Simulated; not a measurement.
# AlW: the cost of one run

All numbers below are computed with an electronic-structure code (DFT r2SCAN, scalar-relativistic, plane waves, PAW).

1 further run of the same task is left out (it didn't finish). Runs told in other sessions of the task aren't counted.

## 1. Starting point

The cell holds 16 atoms (Al8W8): a = 6.971 Å, b = 6.971 Å, c = 6.971 Å, α = 109.47°, β = 109.47°, γ = 109.47°.

The sites of an ideal fcc lattice, at a guessed lattice constant, take 8 Al, 8 W (sublattices apart by semicolons), with a shake of 0.02 Å. Warren-Cowley parameters of the first shell (negative: unlike neighbours preferred): Al-W +0.00. In a cell this small the draw can fall short of the order aimed at.

Coordinates:

```xyz
16
Lattice="-4.0248 4.0248 -4.0248 4.0248 4.0248 4.0248 4.0248 -4.0248 -4.0248" Properties=species:S:1:pos:R:3 pbc="T T T"
Al    6.0476    1.9745    0.0080
Al    4.0242   -2.0060   -2.0441
Al    0.0340    0.0115   -4.0000
Al    2.0370    2.0132   -4.0592
Al   -0.0123    2.0063   -1.9963
Al    2.0038    4.0322   -1.9849
Al    0.0157    0.0300   -0.0093
Al   -1.9514    4.0645   -2.0110
W     2.0207    0.0163   -1.9926
W     3.9978    2.0193   -2.0123
W     0.0193    4.0288   -4.0120
W     2.0182    6.0137    0.0002
W     2.0047    2.0254    0.0080
W     3.9931    2.0381    1.9963
W    -0.0075    3.9916   -0.0152
W     2.0315    4.0192    2.0072
```

## 2. Relaxation without symmetry, coarse mesh

Cell and atoms move without symmetry, on a coarse mesh with loose thresholds.

File input.yaml:

```yaml
crystal:
  lattice:
    - [-4.02484536, 4.02484536, -4.02484536]
    - [4.02484536, 4.02484536, 4.02484536]
    - [4.02484536, -4.02484536, -4.02484536]
  atoms:
    - { symbol: Al, position: [0.2442920078, 0.9965677931, 0.7502860766] }
    - { symbol: Al, position: [0.0047327326, 0.2507243315, 0.7538522953] }
    - { symbol: Al, position: [0.4983399524, 0.0056587967, 0.5011346301] }
    - { symbol: Al, position: [0.7543599252, 0.5031420494, 0.7573140506] }
    - { symbol: Al, position: [0.4972266615, 0.2477090317, 0.2464655574] }
    - { symbol: Al, position: [0.7474979248, 0.7498402981, 0.4955098851] }
    - { symbol: Al, position: [0.0048869931, 0.0056829979, 0.003104935] }
    - { symbol: Al, position: [0.7547405054, 0.2625049909, 0.0074023262] }
    - { symbol: W, position: [0.2495669407, 0.2530627468, 0.498567719] }
    - { symbol: W, position: [0.500846293, 0.747495181, 0.7466227337] }
    - { symbol: W, position: [0.9988995323, 0.5028835423, 0.5008016969] }
    - { symbol: W, position: [0.7470476221, 0.9977935472, 0.2506902314] }
    - { symbol: W, position: [0.2506234242, 0.5006576922, 0.2480576061] }
    - { symbol: W, position: [0.0051843935, 0.7492371185, 0.248053012] }
    - { symbol: W, position: [0.497764218, 0.4949418834, 0.0009656527] }
    - { symbol: W, position: [0.2499481162, 0.7516723006, 0.0030194345] }
  symmetry: { detect: false }
basis:
  ecutwfc: 500
kpoints:
  mp_grid: { grid: [2, 2, 2], shift: [0.5, 0.5, 0.5] }
hamiltonian:
  xc: r2scan
scf:
  occupations: { method: gaussian, width: 0.1 }
  lower_state_search: "off"
output:
  forces: true
  stress: true
  eigenvalues: true
relax:
  adjacent_minimum: "off"
  f_tol: 0.04
  max_steps: 50
  cell: { stress_tol: 0.3 }
```

On the command line:

```console
$ dft run input.yaml --threads 4 --pin off --max-ram 9216MiB --backend cpu --events-out ev --progress --plain --runs-dir out
```

What time and memory should one allow on 4 threads of Intel Xeon Platinum 8488C (Sapphire Rapids), shared host?

About 2 min, with a peak of 1.3 GiB.
